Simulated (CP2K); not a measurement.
# GFN1-xTB run of C2H6BFS (SMILES CSB(C)F)

What is the energy change on altering one bond length of C2H6BFS at GFN1-xTB? 

The results are computed with CP2K 2026.2.

## Step 1: The structure to begin with

C2H6BFS has 11 atoms, charge 0, and is taken as a singlet. As SMILES, `CSB(C)F`. The shape is that of a PBE0-D4/def2-TZVP optimisation. This is one conformer, not always the lowest.

Bond lengths: C1–S2 1.808 Å, S2–B3 1.799 Å, B3–C4 1.560 Å, B3–F5 1.336 Å, C1–H6 1.089 Å, C1–H7 1.089 Å, C1–H8 1.089 Å, C4–H9 1.094 Å, C4–H10 1.089 Å, C4–H11 1.096 Å. Some angles: C1–S2–B3 103.9°, S2–B3–C4 127.5°, S2–B3–F5 114.1°, C4–B3–F5 118.4°, S2–C1–H6 106.6°, S2–C1–H7 111.1°, S2–C1–H8 111.2°, B3–C4–H9 109.7°, B3–C4–H10 115.1°, B3–C4–H11 108.8°.

## Step 2: Energy and forces at GFN1-xTB

File calc.inp:

```
&FORCE_EVAL
    METHOD QS
    &DFT
        CHARGE 0
        MULTIPLICITY 1
        &QS
            METHOD XTB
            EPS_DEFAULT 1.0E-10
            &XTB
                GFN_TYPE 1
                CHECK_ATOMIC_CHARGES F
            &END
        &END
        &POISSON
            PERIODIC NONE
            POISSON_SOLVER ANALYTIC
        &END
        ! self-consistent field
        &SCF
            SCF_GUESS ATOMIC
            EPS_SCF 1.0E-06
            MAX_SCF 150
            &DIAGONALIZATION
                ALGORITHM STANDARD
            &END
            &MIXING
                METHOD BROYDEN_MIXING
                ALPHA 0.4
                NBUFFER 8
            &END
        &END
        ! extra output
        &PRINT
            &MOMENTS
                PERIODIC F
                REFERENCE COM
                MAX_MOMENT 1
            &END
            &MO ON
                ENERGIES T
                OCCUPATION_NUMBERS T
                NDIGITS 6
                &EACH
                    QS_SCF 0
                &END
                ADD_LAST NUMERIC
            &END
            &HIRSHFELD OFF
            &END
        &END
    &END
    &SUBSYS
        &CELL
            ABC [angstrom] 14.3 16.4 16.1
            PERIODIC NONE
        &END
        &COORD
            UNIT bohr
            C     -0.6965530     2.5469729     2.1291544
            S     -1.0015548     2.7795982    -1.2664944
            B     -0.0381725    -0.2823251    -2.3837005
            C      0.8350700    -2.5898697    -0.7685516
            F     -0.1366272    -0.5406506    -4.8930679
            H     -1.3184619     4.3512834     2.9009186
            H      1.2608253     2.2296879     2.6783088
            H     -1.8948284     1.0542782     2.8825882
            H      2.5371463    -3.4187035    -1.5994642
            H      1.2003540    -2.1799881     1.2150939
            H     -0.6236096    -4.0579979    -0.8556680
        &END
        &TOPOLOGY
            &CENTER_COORDINATES
            &END
        &END
    &END
    ! extra output
    &PRINT
        &FORCES ON
        &END
    &END
&END

&GLOBAL
    PROJECT_NAME calc
    RUN_TYPE ENERGY_FORCE
    PRINT_LEVEL MEDIUM
&END
```

Command:

```sh
OMP_NUM_THREADS=1 cp2k.psmp -i calc.inp -o calc.out
```

The program printed:

```text
CP2K| version string:                                       CP2K version 2026.2
[...]
 GLOBAL| Method name                                                        CP2K
[...]
 GLOBAL| Run type                                                   ENERGY_FORCE
[...]
                             - Atoms:                                         11
[...]
                             - Spherical basis functions:                     37
[...]
 Number of electrons:                                                         30
[...]
     1 NoMix/Diag. 0.40E+00    0.0     0.69952475       -17.7217693401 -1.77E+01
[...]
    54 Broy./Diag. 0.40E+00    0.0     0.00000037       -17.7926975632  2.85E-07
  *** SCF run converged in    54 steps ***
[...]
 TB_DIPOLE| Moment [Debye]          0.23623218      -0.26533991       2.44651377
 TB_DIPOLE| Derivative [a.u.]       0.00000000       0.00000000       0.00000000
[...]
 ENERGY| Total FORCE_EVAL ( QS ) energy [hartree]            -17.792697535207022
 FORCES| Atomic forces [hartree/bohr]
 FORCES|   Atom     x               y               z               |f|
 FORCES|      1 -5.99904358E-05  5.97738822E-04  2.54509503E-03   2.61503332E-03
 FORCES|      2  1.02783816E-03 -4.34953761E-03 -6.34259450E-03   7.75908717E-03
 FORCES|      3 -3.02493981E-03  1.29391882E-02  1.30724739E-02   1.86403440E-02
 FORCES|      4  7.85229608E-04 -8.81258645E-03 -3.00669967E-03   9.34443730E-03
 FORCES|      5  3.76850891E-04 -2.26284627E-03 -6.30609984E-03   6.71039380E-03
 FORCES|      6  2.75061255E-04 -8.65082438E-04 -9.90578540E-04   1.34360417E-03
 FORCES|      7 -5.13315123E-04 -5.49771505E-04  3.34273249E-04   8.23091567E-04
 FORCES|      8  7.27487452E-04 -9.85819438E-05  3.05846558E-04   7.95297749E-04
 FORCES|      9 -1.05329061E-03  6.87706297E-04  1.66248092E-03   2.08475511E-03
 FORCES|     10 -2.54400397E-04  1.23883839E-03 -2.09914558E-03   2.45068404E-03
 FORCES|     11  1.71346901E-03  1.47493453E-03  8.24948491E-04   2.40664661E-03
 FORCES| Sum     5.50774704E-17 -4.64472211E-16 -1.71954465E-16
 FORCES| Total atomic force                                       4.98333523E-16
[...]
```

Run time: 0.94 s. Hardware: 1 thread of Intel Xeon 6975P-C (Granite Rapids), shared host; peak memory 0.19 GiB.

## Step 3: The distorted shape, same level

File job.inp:

```
&GLOBAL
  PROJECT_NAME job
  RUN_TYPE ENERGY_FORCE
  PRINT_LEVEL MEDIUM
&END

&FORCE_EVAL
  METHOD QS
  &DFT
    CHARGE 0
    MULTIPLICITY 1
    # Quickstep
    &QS
      METHOD XTB
      EPS_DEFAULT 1.0E-10
      &XTB
        GFN_TYPE 1
        CHECK_ATOMIC_CHARGES F
      &END
    &END
    # no periodic images
    &POISSON
      PERIODIC NONE
      POISSON_SOLVER ANALYTIC
    &END
    &SCF
      SCF_GUESS ATOMIC
      EPS_SCF 1.0E-06
      MAX_SCF 150
      &DIAGONALIZATION
        ALGORITHM STANDARD
      &END
      &MIXING
        METHOD BROYDEN_MIXING
        ALPHA 0.4
        NBUFFER 8
      &END
    &END
    # extra output
    &PRINT
      &MOMENTS
        PERIODIC F
        REFERENCE COM
        MAX_MOMENT 1
      &END
      &MO ON
        ENERGIES T
        OCCUPATION_NUMBERS T
        NDIGITS 6
        &EACH
          QS_SCF 0
        &END
        ADD_LAST NUMERIC
      &END
      &HIRSHFELD OFF
      &END
    &END
  &END
  &SUBSYS
    &CELL
      ABC [angstrom] 14.4 17.2 16.1
      PERIODIC NONE
    &END
    &COORD
      UNIT bohr
      C      0.7621473     4.0151219     2.2162727
      S      0.4571455     4.2477472    -1.1793762
      B      1.4205279     1.1858239    -2.2965823
      C      2.2937704    -1.1217206    -0.6814334
      F      1.3220732     0.9274984    -4.8059496
      H      0.1402385     5.8194324     2.9880368
      H      2.7195257     3.6978369     2.7654271
      H     -0.4361280     2.5224272     2.9697065
      H      3.9958467    -1.9505545    -1.5123459
      H      2.6590544    -0.7118390     1.3022122
      H     -0.6236096    -4.0579979    -0.8556680
    &END
    &TOPOLOGY
      &CENTER_COORDINATES
      &END
    &END
  &END
  # extra output
  &PRINT
    &FORCES ON
    &END
  &END
&END
```

Command:

```sh
OMP_NUM_THREADS=1 cp2k.psmp job.inp > job.out
```

The program printed:

```text
CP2K| version string:                                       CP2K version 2026.2
[...]
 GLOBAL| Method name                                                        CP2K
[...]
 GLOBAL| Run type                                                   ENERGY_FORCE
[...]
                             - Atoms:                                         11
[...]
                             - Spherical basis functions:                     37
[...]
 Number of electrons:                                                         30
[...]
     1 NoMix/Diag. 0.40E+00    0.0     0.64986331       -17.5669926145 -1.76E+01
[...]
    50 Broy./Diag. 0.40E+00    0.0     0.00000078       -17.6393703277 -2.48E-07
  *** SCF run converged in    50 steps ***
[...]
 TB_DIPOLE| Moment [Debye]          0.37894343       0.20480305       2.54393527
 TB_DIPOLE| Derivative [a.u.]       0.00000000       0.00000000       0.00000000
[...]
 ENERGY| Total FORCE_EVAL ( QS ) energy [hartree]            -17.639370394181871
 FORCES| Atomic forces [hartree/bohr]
 FORCES|   Atom     x               y               z               |f|
 FORCES|      1 -6.09213038E-04  9.28805023E-04  2.61707081E-03   2.84304044E-03
 FORCES|      2  2.11449033E-03 -3.83014919E-03 -4.26622296E-03   6.11079132E-03
 FORCES|      3 -7.51768067E-03 -7.31323060E-03  1.77529399E-02   2.06195475E-02
 FORCES|      4 -1.91784796E-02 -1.30646165E-02 -1.04585471E-02   2.54534770E-02
 FORCES|      5  1.11215426E-03 -1.16189376E-03 -7.55151460E-03   7.72089742E-03
 FORCES|      6  2.90226656E-04 -8.36761762E-04 -9.16355997E-04   1.27440577E-03
 FORCES|      7 -6.79214440E-04 -3.84536886E-04  1.10512742E-04   7.88298128E-04
 FORCES|      8  7.60913190E-04 -2.00855189E-04  2.76852504E-04   8.34253558E-04
 FORCES|      9 -9.92377198E-03 -8.60784188E-03  1.28488813E-03   1.31995125E-02
 FORCES|     10 -8.60785385E-03 -7.54092651E-03 -1.73867100E-03   1.15751327E-02
 FORCES|     11  4.22384292E-02  4.20120073E-02  2.88904760E-03   5.96442810E-02
 FORCES| Sum     3.53883589E-16 -1.73472348E-16  1.77809156E-16
 FORCES| Total atomic force                                       4.32368299E-16
[...]
```

Run time: 0.92 s. Hardware: 1 thread of Intel Xeon 6975P-C (Granite Rapids), shared host; peak memory 0.19 GiB.

## Step 4: What came out

Level: GFN1-xTB.

```
                                                          quantity         value
                                         first shape: total energy  -17.79270 Eh
            first shape: dipole moment (from atomic charges alone)        2.47 D
                                          first shape: HOMO energy     -11.46 eV
                                    first shape: dispersion energy  -9.31 kJ/mol
                             first shape: largest force on an atom    0.959 eV/Å
                                     distorted shape: total energy  -17.63937 Eh
        distorted shape: dipole moment (from atomic charges alone)        2.58 D
                                      distorted shape: HOMO energy     -11.50 eV
                                distorted shape: dispersion energy  -9.88 kJ/mol
                         distorted shape: largest force on an atom    3.067 eV/Å
energy change with the C4–H11 bond stretched from 1.096 to 2.192 Å      4.172 eV
```

In words: With the C4–H11 bond stretched from 1.096 to 2.192 Å the energy rises by 4.17 eV (403 kJ/mol). The first shape isn't relaxed at this level, so the change isn't measured from a minimum. The largest force (first shape) is 0.96 eV/Å: the shape isn't a stationary point for this species at this level. Mulliken charges (first shape) run from -0.30 on F5 to +0.43 on B3. Mulliken charges (distorted shape) run from -0.30 on F5 to +0.42 on B3.
